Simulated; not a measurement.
# Ba2PtF6 (element-swapped structure): how the settings move a single-point run

How sensitive is a single-point run of Ba2PtF6 (element-swapped structure) to its settings? A reference run comes first, then four runs with altered input.

Computed with the unnamed code (reference: DFT r2SCAN, plane waves, PAW, scalar-relativistic, no spin polarisation, unless a step's input says otherwise).

## 1. Starting point

It takes space group Fm-3m (No. 225, cubic). Conventional cell: a = 8.343 Å, b = 8.343 Å, c = 8.343 Å, α = 90.00°, β = 90.00°, γ = 90.00°. Ba (site symmetry -43m) has 12 F at 2.95 Å as nearest neighbours. Pt (site symmetry m-3m) has 6 F at 2.00 Å as nearest neighbours. Around F (site symmetry 4mm) lie 1 Pt at 2.00 Å.

As a file:

```cif
data_structure
_symmetry_space_group_name_H-M 'Fm-3m'
_symmetry_Int_Tables_number 225
_cell_length_a 8.3427
_cell_length_b 8.3427
_cell_length_c 8.3427
_cell_angle_alpha 90.000
_cell_angle_beta 90.000
_cell_angle_gamma 90.000
_cell_volume 580.66
loop_
_atom_site_label
_atom_site_type_symbol
_atom_site_symmetry_multiplicity
_atom_site_Wyckoff_symbol
_atom_site_fract_x
_atom_site_fract_y
_atom_site_fract_z
_atom_site_occupancy
Ba1 Ba 8 c 0.25000 0.75000 0.75000 1
Pt1 Pt 4 a 0.00000 0.00000 0.00000 1
F1 F 24 e 0.24000 0.00000 0.00000 1
```

## 2. Reference

The input, input.yaml:

```yaml
crystal:
  lattice:
    - [0.0, 4.171355, 4.171355]
    - [4.171355, 0.0, 4.171355]
    - [4.171355, 4.171355, 0.0]
  atoms:
    - { symbol: Ba, position: [0.25, 0.25, 0.25] }
    - { symbol: Ba, position: [0.75, 0.75, 0.75] }
    - { symbol: Pt, position: [0.0, 0.0, 0.0] }
    - { symbol: F, position: [0.76, 0.24, 0.24] }
    - { symbol: F, position: [0.24, 0.76, 0.24] }
    - { symbol: F, position: [0.24, 0.76, 0.76] }
    - { symbol: F, position: [0.76, 0.24, 0.76] }
    - { symbol: F, position: [0.24, 0.24, 0.76] }
    - { symbol: F, position: [0.76, 0.76, 0.24] }
  symmetry: { tolerance: 0.0003 }
kpoints:
  mp_grid: { grid: [4, 4, 4], shift: [0, 0, 0] }
magnetization:
  spin_polarized: false
scf:
  occupations: { method: fermi_dirac }
hamiltonian:
  pseudopotentials: { kind: paw }
  xc: r2scan
basis:
  ecutwfc: 500
output:
  forces: true
  stress: true
  eigenvalues: true
```

Run with:

```console
dft run input.yaml --threads 1 --pin off --max-ram 2560MiB --backend cpu --events-out ev --progress --plain --runs-dir out
```

The program printed (excerpt; [...] marks lines left out):

```text
Warning: RAYON_NUM_THREADS=1 ignored (pool sized by the plan → 1); use --threads N
[...]
Pseudopotentials: kind: paw
Pseudopotential: Ba, paw, valence charge 10, recommended cutoff 500 eV (meta_gga), Ba.paw
Pseudopotential: Pt, paw, valence charge 18, recommended cutoff 500 eV (meta_gga), Pt.paw
Pseudopotential: F, paw, valence charge 7, recommended cutoff 500 eV (meta_gga), F.paw
Functional definition: r2SCAN
[...]
Crystal: 9 atoms, lattice volume = 145.165 Å³
Basis set: ecut = 500 eV, 3695 PW (Γ), exchange–correlation on 180×180×180 points (64 copies of the dense FFT grid, shifted against one another)
Bands: 49, of which v1, the nominal top of the filled ones, is band 40 counted from 1 (39 counted from 0)
Symmetry: 48 space group operations
Space group: Fm-3m (ITA 225), of the structure as read, at distance tolerance 1.6e-3 Å
k-points: 8 of 64
[...]
SCF iter   1: F=—  HF=-29330.941047 eV  |F-HF|=—  |Δ(HF+E_count)|=         —  Δρ=1.31e-2  dr2=3.37e-1  dr2_τ=2.71e-1  ethr=1.77e-3  ⟨swp⟩=9.1  Hψ=1784  notcnv=0
[...]
SCF iter   9: F=-29331.040895 eV  HF=-29331.040895 eV  |F-HF|=2.00e-9  |Δ(HF+E_count)|=   9.87e-8  Δρ=2.62e-6  dr2=9.74e-9  dr2_τ=6.24e-10  ethr=1.25e-10  ⟨swp⟩=9.2  Hψ=1814  notcnv=0
[...]
SCF converged after 9 iterations
Free energy (F): -29331.040895 eV
[...]
E sigma→0 (E₀):  -29330.933790 eV
Entropy (-TS):   -0.214210 eV (-23.801 meV/atom)
Fermi energy:    11.498950 eV
[...]
--- Forces (eV/Å), atoms counted from 1 ---
  atom   1  Ba     0.00000000    -0.00000000     0.00000000
  atom   2  Ba    -0.00000000    -0.00000000     0.00000000
  atom   3  Pt     0.00000000     0.00000000     0.00000000
  atom   4  F      3.25319944     0.00000000    -0.00000000
  atom   5  F     -0.00000000     3.25319944     0.00000000
  atom   6  F     -3.25319944    -0.00000000     0.00000000
  atom   7  F      0.00000000    -3.25319944    -0.00000000
  atom   8  F      0.00000000    -0.00000000     3.25319944
[...]
--- Stress (GPa, compression-positive) ---
       10.777171       0.000000      -0.000000
        0.000000      10.777171       0.000000
       -0.000000      -0.000000      10.777171
  P = ⅓ Tr σ = 10.7772 GPa (107.772 kbar)
--- Band table (eV; the first three rows and the last of 8) ---
[...]
```

It took 16 s on 1 thread of Arm Neoverse V1, shared host; peak memory 0.82 GiB.

## 3. Variant: occupations.method tetrahedron, n_extra_bands 1

input.yaml: that of step 2 with these lines changed.

```diff
@@ -21,3 +21,4 @@
 scf:
-  occupations: { method: fermi_dirac }
+  occupations: { method: tetrahedron }
+  n_extra_bands: 1
 hamiltonian:
@@ -31 +32,5 @@
   eigenvalues: true
+  write_density: true
+  write_potential: true
+  elf: true
+  volumetric_format: npy
```

Run with:

```console
dft run input.yaml --threads 1 --pin off --max-ram 2560MiB --backend cpu --events-out ev --progress --plain --runs-dir out
```

The program printed (excerpt; [...] marks lines left out):

```text
Warning: output.forces, output.stress, relax.cell or npt_langevin: where a Kohn–Sham band that disperses or a degenerate level is filled in part under the method tetrahedron, the forces or the stress that this run publishes need not agree with its energy (scf.occupations.method in the [...]
Warning: RAYON_NUM_THREADS=1 ignored (pool sized by the plan → 1); use --threads N
scf.n_extra_bands = 1 over 40 filled bands (N_el = 80.0): the run solves 41 bands
[...]
[... 5 set-up lines as earlier in the session ...]
[...]
Crystal: 9 atoms, lattice volume = 145.165 Å³
Basis set: ecut = 500 eV, 3695 PW (Γ), exchange–correlation on 180×180×180 points (64 copies of the dense FFT grid, shifted against one another)
[...]
SCF converged after 9 iterations
Stability not checked: this state was not tested for a lower state beside it, because cold or Methfessel-Paxton smearing, or corrected tetrahedra, fill the levels in a way that the test cannot read (fill_not_monotonic; see scf.lower_state_search)
Free energy (F): -29330.903645 eV
[...]
E sigma→0 (E₀):  -29330.903645 eV
Entropy (-TS):   -0.007245 eV (-0.805 meV/atom)
Fermi energy:    11.499822 eV
[...]
--- Forces (eV/Å), atoms counted from 1 ---
  atom   1  Ba    -0.00000000    -0.00000000     0.00000000
  atom   2  Ba     0.00000000     0.00000000     0.00000000
  atom   3  Pt    -0.00000000     0.00000000    -0.00000000
  atom   4  F      3.20697216     0.00000000     0.00000000
  atom   5  F     -0.00000000     3.20697216     0.00000000
  atom   6  F     -3.20697216    -0.00000000     0.00000000
  atom   7  F      0.00000000    -3.20697216     0.00000000
  atom   8  F      0.00000000    -0.00000000     3.20697216
[...]
--- Stress (GPa, compression-positive) ---
       10.585009      -0.000000      -0.000000
        0.000000      10.585009      -0.000000
       -0.000000      -0.000000      10.585009
  P = ⅓ Tr σ = 10.5850 GPa (105.850 kbar)
--- Band table (eV; the first three rows and the last of 8) ---
[...]
```

Wall time 13 s (1 thread of Arm Neoverse V1, shared host); peak memory 0.79 GiB.

Changing the smearing and band count moves the energy by +3.3 meV/atom (σ→0 values), and the largest force goes from 3.25 to 3.21 eV/Å.

## 4. Changing settings: mp_grid.shift [0.5, 0.5, 0.5], pseudopotentials.source jth

input.yaml: that of step 2 with these lines changed.

```diff
@@ -17,3 +17,3 @@
 kpoints:
-  mp_grid: { grid: [4, 4, 4], shift: [0, 0, 0] }
+  mp_grid: { grid: [4, 4, 4], shift: [0.5, 0.5, 0.5] }
 magnetization:
@@ -23,3 +23,3 @@
 hamiltonian:
-  pseudopotentials: { kind: paw }
+  pseudopotentials: { kind: paw, source: jth }
   xc: r2scan
@@ -31 +31,5 @@
   eigenvalues: true
+  write_density: true
+  write_potential: true
+  elf: true
+  volumetric_format: npy
```

Run with:

```console
dft run input.yaml --threads 1 --pin off --max-ram 2560MiB --backend cpu --events-out ev --progress --plain --runs-dir out
```

The program printed:

```text
Warning: basis.ecutwfc = 500 eV is below the records' recommended 1500 eV, and the density's cutoff is lower with it unless basis.ecutrho_ratio is high enough to keep the records' density cutoff: compare with a run at a higher cutoff
Warning: <dir> the checks of this Ba dataset prove no rule for summing its radial tables, as where they were carried onto another mesh than they were made on, and Gregory's rule is taken, under which a leading mesh point left out moves its sums only by what lay on the interval it spanned. That does not make them correct, and they differ from Quantum ESPRESSO's on this file; a re-export a fraction of a mesh step off can move them. hamiltonian.pseudopotentials.radial_quadrature: simpson_from_first_knot sums it by `pw.x`'s rule; on a PAW file no value gives `pw.x`'s numbers. What more to know: hamiltonian.pseudopotentials.radial_quadrature, in the input reference
Warning: <dir> the checks of this Pt dataset prove no rule for summing its radial tables, as where they were carried onto another mesh than they were made on, and Gregory's rule is taken, under which a leading mesh point left out moves its sums only by what lay on the interval it spanned. That does not make them correct, and they differ from Quantum ESPRESSO's on this file; a re-export a fraction of a mesh step off can move them. hamiltonian.pseudopotentials.radial_quadrature: simpson_from_first_knot sums it by `pw.x`'s rule; on a PAW file no value gives `pw.x`'s numbers. What more to know: hamiltonian.pseudopotentials.radial_quadrature, in the input reference
Warning: <dir> the checks of this F dataset prove no rule for summing its radial tables, as where they were carried onto another mesh than they were made on, and Gregory's rule is taken, under which a leading mesh point left out moves its sums only by what lay on the interval it spanned. That does not make them correct, and they differ from Quantum ESPRESSO's on this file; a re-export a fraction of a mesh step off can move them. hamiltonian.pseudopotentials.radial_quadrature: simpson_from_first_knot sums it by `pw.x`'s rule; on a PAW file no value gives `pw.x`'s numbers. What more to know: hamiltonian.pseudopotentials.radial_quadrature, in the input reference
Warning: crystal.symmetry: narrowed to the stabiliser of the k-point mesh — unitary ops 48 → 12; excluded 36 operations that carry a point of the 4×4×4 mesh (shift [0.5, 0.5, 0.5]) off the mesh (the run samples exactly the mesh kpoints.mp_grid names, as under crystal.symmetry.detect: false, and its converged state has the mesh's symmetry, not the crystal's; ε∞, the Born charges and the force constants of a linear response (`dielectric:` by the response, `phonons.method: dfpt`) are averaged over those of the crystal's operations that the state keeps within a tolerance, where `mesh_tensors`, `unaveraged_element` or `gamma_mean_max_change_ev_ang2` stands beside them; a row that `dielectric.field_direction` solves alone is averaged likewise, with nothing beside; a Γ-centred mesh of equal divisions is mapped onto itself by every operation and keeps the whole group, as does a half-shifted one under kpoints.further_shifts: images)
Warning: RAYON_NUM_THREADS=1 ignored (pool sized by the plan → 1); use --threads N
Engine: dft, aarch64-unknown-linux-gnu
[... 1 set-up line as earlier in the session ...]
Pseudopotential: Ba, paw, valence charge 10, recommended cutoff 660 eV (normal), Ba.paw
Pseudopotential: Pt, paw, valence charge 10, recommended cutoff 750 eV (normal), Pt.paw
Pseudopotential: F, paw, valence charge 7, recommended cutoff 1500 eV (normal), F.paw
[... 1 set-up line as earlier in the session ...]
  parameter k0 = 0.174
  parameter k1 = 0.065
  parameter a1 = 4.9479
  exchange = r2scan_x(k0 = k0, k1 = k1, a1 = a1)
  correlation = r2scan_c
Crystal: 9 atoms, lattice volume = 145.165 Å³
Basis set: ecut = 500 eV, 3695 PW (Γ), exchange–correlation on 180×180×180 points (64 copies of the dense FFT grid, shifted against one another)
Bands: 45, of which v1, the nominal top of the filled ones, is band 36 counted from 1 (35 counted from 0)
Symmetry: 12 space group operations
k-points: 10 of 64
Non-local potential: Ba, projectors of the file, l = 0: 2, l = 1: 2, l = 2: 2
Non-local potential: Pt, projectors of the file, l = 0: 2, l = 1: 2, l = 2: 2
Non-local potential: F, projectors of the file, l = 0: 2, l = 1: 2
PAW form: soft (Blöchl's): semilocal exchange-correlation on the pseudo side does not see the compensation charge
PAW frozen core: Ba, regenerated for the run's functional (the file was generated under x = pbe(κ = 0.804, μ = 0.2195149727645171), c = pbe(β = 0.06672455060314922))
PAW frozen core: Pt, regenerated for the run's functional (the file was generated under x = pbe(κ = 0.804, μ = 0.2195149727645171), c = pbe(β = 0.06672455060314922))
PAW frozen core: F, regenerated for the run's functional (the file was generated under x = pbe(κ = 0.804, μ = 0.2195149727645171), c = pbe(β = 0.06672455060314922))
PAW one-centre angular grid: Ba, 590 points (default); XC on 160 Gauss nodes
PAW one-centre angular grid: Pt, 590 points (default); XC on 160 Gauss nodes
PAW one-centre angular grid: F, 302 points (default); XC on 160 Gauss nodes
Initial density: superposition of atomic densities (chi_scale 0.1, normalization cell, long waves kept (reshape's long-wave potential 0.01 eV rms))
Initial wavefunctions: pseudopotential atomic-orbital guess
Functional: x = r2scan, c = r2scan; τ floored in thin density (d = 2e-4 eV/Å³)
SCF iter   1: F=—  HF=-26950.272699 eV  |F-HF|=—  |Δ(HF+E_count)|=         —  Δρ=1.28e-1  dr2=2.30e1  dr2_τ=9.30e-1  ethr=3.10e-3  ⟨swp⟩=6.4  Hψ=2416  notcnv=0
preconditioner: auto → Kerker (q_TF=auto, 2.427 Å⁻¹)  [metal: Δε(μ)=0.069 eV  Ē_g=10.126 eV  σ=0.100 eV  W_gap=0.17  n_scr=26 (ndim 8)  ℏωp=23.1 eV  f_vac=0.008  D(μ)=5.15/eV (n_scr^D=50)]
SCF iter   2: F=—  HF=-26946.168226 eV  |F-HF|=—  |Δ(HF+E_count)|=    4.10e0  Δρ=3.92e-2  dr2=1.96e0  dr2_τ=1.99e0  ethr=3.10e-3  ⟨swp⟩=3.2  Hψ=1016  notcnv=0
SCF iter   3: F=—  HF=-26945.732494 eV  |F-HF|=—  |Δ(HF+E_count)|=   4.36e-1  Δρ=1.93e-2  dr2=1.02e0  dr2_τ=1.78e-1  ethr=2.73e-3  ⟨swp⟩=2.8  Hψ=846  notcnv=0
SCF iter   4: F=—  HF=-26945.546467 eV  |F-HF|=—  |Δ(HF+E_count)|=   1.86e-1  Δρ=1.43e-2  dr2=4.17e-1  dr2_τ=3.16e-1  ethr=1.42e-3  ⟨swp⟩=3.0  Hψ=897  notcnv=0
SCF iter   5: F=—  HF=-26945.397358 eV  |F-HF|=—  |Δ(HF+E_count)|=   1.49e-1  Δρ=5.14e-3  dr2=6.12e-2  dr2_τ=1.66e-3  ethr=5.80e-4  ⟨swp⟩=3.1  Hψ=761  notcnv=0
SCF iter   6: F=—  HF=-26945.392231 eV  |F-HF|=—  |Δ(HF+E_count)|=   5.13e-3  Δρ=2.32e-3  dr2=9.51e-3  dr2_τ=3.26e-3  ethr=8.50e-5  ⟨swp⟩=2.9  Hψ=923  notcnv=0
SCF iter   7: F=—  HF=-26945.391345 eV  |F-HF|=—  |Δ(HF+E_count)|=   8.86e-4  Δρ=6.68e-4  dr2=2.21e-3  dr2_τ=5.90e-5  ethr=1.32e-5  ⟨swp⟩=2.0  Hψ=676  notcnv=0
SCF iter   8: F=—  HF=-26945.391264 eV  |F-HF|=—  |Δ(HF+E_count)|=   8.12e-5  Δρ=4.75e-4  dr2=4.17e-4  dr2_τ=4.34e-4  ethr=3.07e-6  ⟨swp⟩=2.3  Hψ=714  notcnv=0
SCF iter   9: F=—  HF=-26945.391231 eV  |F-HF|=—  |Δ(HF+E_count)|=   3.32e-5  Δρ=1.74e-4  dr2=3.01e-5  dr2_τ=3.89e-5  ethr=5.80e-7  ⟨swp⟩=2.1  Hψ=642  notcnv=0
SCF iter  10: F=—  HF=-26945.391359 eV  |F-HF|=—  |Δ(HF+E_count)|=   1.27e-4  Δρ=2.52e-5  dr2=1.13e-6  dr2_τ=7.70e-7  ethr=4.18e-8  ⟨swp⟩=2.1  Hψ=677  notcnv=0
SCF iter  11: F=-26945.391359 eV  HF=-26945.391359 eV  |F-HF|=2.35e-9  |Δ(HF+E_count)|=   9.05e-8  Δρ=7.63e-6  dr2=4.77e-8  dr2_τ=3.73e-8  ethr=1.39e-10  ⟨swp⟩=11.4  Hψ=4122  notcnv=0
SCF 1 converged in 11 iterations: F = -26945.391359 eV  dr2 = 4.77e-8
SCF converged after 11 iterations
Free energy (F): -26945.391359 eV
Harris-Foulkes:  -26945.391359 eV  (|F-HF|=2.35e-9)
Internal energy: -26945.176776 eV  (E = F + TS)
E sigma→0 (E₀):  -26945.284067 eV
Entropy (-TS):   -0.214583 eV (-23.843 meV/atom)
Fermi energy:    10.957303 eV
--- Per-component energies (eV) ---
  E_band       = -175.905182
  E_kinetic    = 2346.931833
  E_local      = -4767.010300  (includes V_loc(G=0)·N_el)
  E_nonlocal   = 319.469825
  E_hartree    = 1768.420339
  E_xc         = -1138.392455
  E_vxc        = -1423.248204  (∫ρ·V_xc dr)
  E_paw        = -20982.342814  (= ΣΔE_a)
  E_vpaw       = -279.598980  (= ΣTr[D̂ρ^β])
  E_aug_tail   = 0.008086  (compensation charges beyond the density's cutoff)
  E_vtau       = 90.715206  (kinetic-family band-sum trace: ∫τ·v_τ [+ j·A + Jᵃ·Aᵃ] dr)
  E_ewald      = -4493.095263
  E_core_change = 0.833972  (= ΣΔE_core)
  E_smearing   = -0.214583  (= −TS)
  E_closure    = -0.000000  (closes the sum)
  Σ components = -26945.391359   (vs F -26945.391359, Δ=0.00e0)
--- Forces (eV/Å), atoms counted from 1 ---
  atom   1  Ba    -0.00002087    -0.00002087    -0.00002087
  atom   2  Ba     0.00002087     0.00002087     0.00002087
  atom   3  Pt    -0.00000000    -0.00000000    -0.00000000
  atom   4  F      3.35761431     0.00004760     0.00004760
  atom   5  F      0.00004760     3.35761431     0.00004760
  atom   6  F     -3.35761431    -0.00004760    -0.00004760
  atom   7  F     -0.00004760    -3.35761431    -0.00004760
  atom   8  F      0.00004760     0.00004760     3.35761431
  atom   9  F     -0.00004760    -0.00004760    -3.35761431
  max |Σ_I F_I| component: 4.44e-16 eV/Å
--- Stress (GPa, compression-positive) ---
       11.748457       0.002974       0.002974
        0.002974      11.748457       0.002974
        0.002974       0.002974      11.748457
  P = ⅓ Tr σ = 11.7485 GPa (117.485 kbar)
--- Band table (eV; the first three rows and the last of 10) ---
  k-point 0: bands = ["-20.2551", "-20.0804", "-16.9069", "-16.6302", "-16.6302", "-16.5848", "-16.5645", "-16.5645", "-5.2378", "-5.2378", "-5.2083", "-4.8479", "-4.8479", "-4.8210", "0.9035", "1.5469", "1.5469", "2.0748", "2.1344", "2.1344", "2.4238", "2.5419", "2.5419", "3.2074", "3.2074", "3.2701", "3.6967", "3.7728", "3.7728", "3.8193", "3.8296", "3.8296", "7.6265", "7.6303", "7.6303", "10.9625", "10.9625", "11.6478", "11.6478", "11.8467", "12.7809", "12.8003", "12.8003", "14.5739", "14.5927"]
  k-point 1: bands = ["-20.2086", "-20.1023", "-16.9309", "-16.6679", "-16.6597", "-16.5978", "-16.5599", "-16.5375", "-5.1391", "-5.1080", "-4.9779", "-4.9104", "-4.8334", "-4.7659", "1.0873", "1.4142", "1.4405", "1.7990", "2.0154", "2.0518", "2.2607", "2.5579", "2.7598", "3.0331", "3.1220", "3.3114", "3.3123", "3.6005", "3.6343", "3.7096", "3.7299", "3.7810", "7.6679", "7.6818", "7.6952", "10.9790", "11.0102", "12.0779", "12.3762", "12.6857", "13.3682", "13.3809", "13.4740", "14.3393", "14.5959"]
  k-point 2: bands = ["-20.1601", "-20.1361", "-16.9454", "-16.6966", "-16.6600", "-16.6173", "-16.5402", "-16.5366", "-5.0329", "-4.9925", "-4.9633", "-4.9124", "-4.7935", "-4.7556", "1.1713", "1.3215", "1.4095", "1.7092", "1.9291", "1.9891", "2.0997", "2.7217", "2.7618", "2.9968", "3.0163", "3.0530", "3.3844", "3.5399", "3.5727", "3.6434", "3.6637", "3.7119", "7.6823", "7.7182", "7.7253", "10.9251", "11.0190", "12.8241", "13.0719", "13.1652", "13.2336", "13.7105", "13.7810", "14.2259", "14.3578"]
  k-point 9: bands = ["-20.1500", "-20.1394", "-16.9526", "-16.7248", "-16.6605", "-16.5835", "-16.5521", "-16.5409", "-5.0098", "-4.9996", "-4.9153", "-4.9035", "-4.7793", "-4.7189", "1.2016", "1.2869", "1.4073", "1.6809", "1.7633", "1.9741", "2.2813", "2.5797", "2.6973", "3.0227", "3.0428", "3.1923", "3.3027", "3.4589", "3.5260", "3.5568", "3.6085", "3.7100", "7.6767", "7.7419", "7.7544", "10.8427", "11.0297", "12.7784", "13.1004", "13.2338", "13.5347", "13.8453", "14.1026", "14.1828", "14.5857"]
```

Run time: 18 s. Hardware: 1 thread of Arm Neoverse V1, shared host; peak memory 0.74 GiB.

After a change of potentials the difference of the totals has no physical meaning; the pressure goes from 10.8 to 11.7 GPa and the largest force goes from 3.25 to 3.36 eV/Å. The k-point mesh changed too. The cutoff is far under what these potentials recommend, so these values carry a basis error that can be large.

(Part 1 of 2 ends here.)
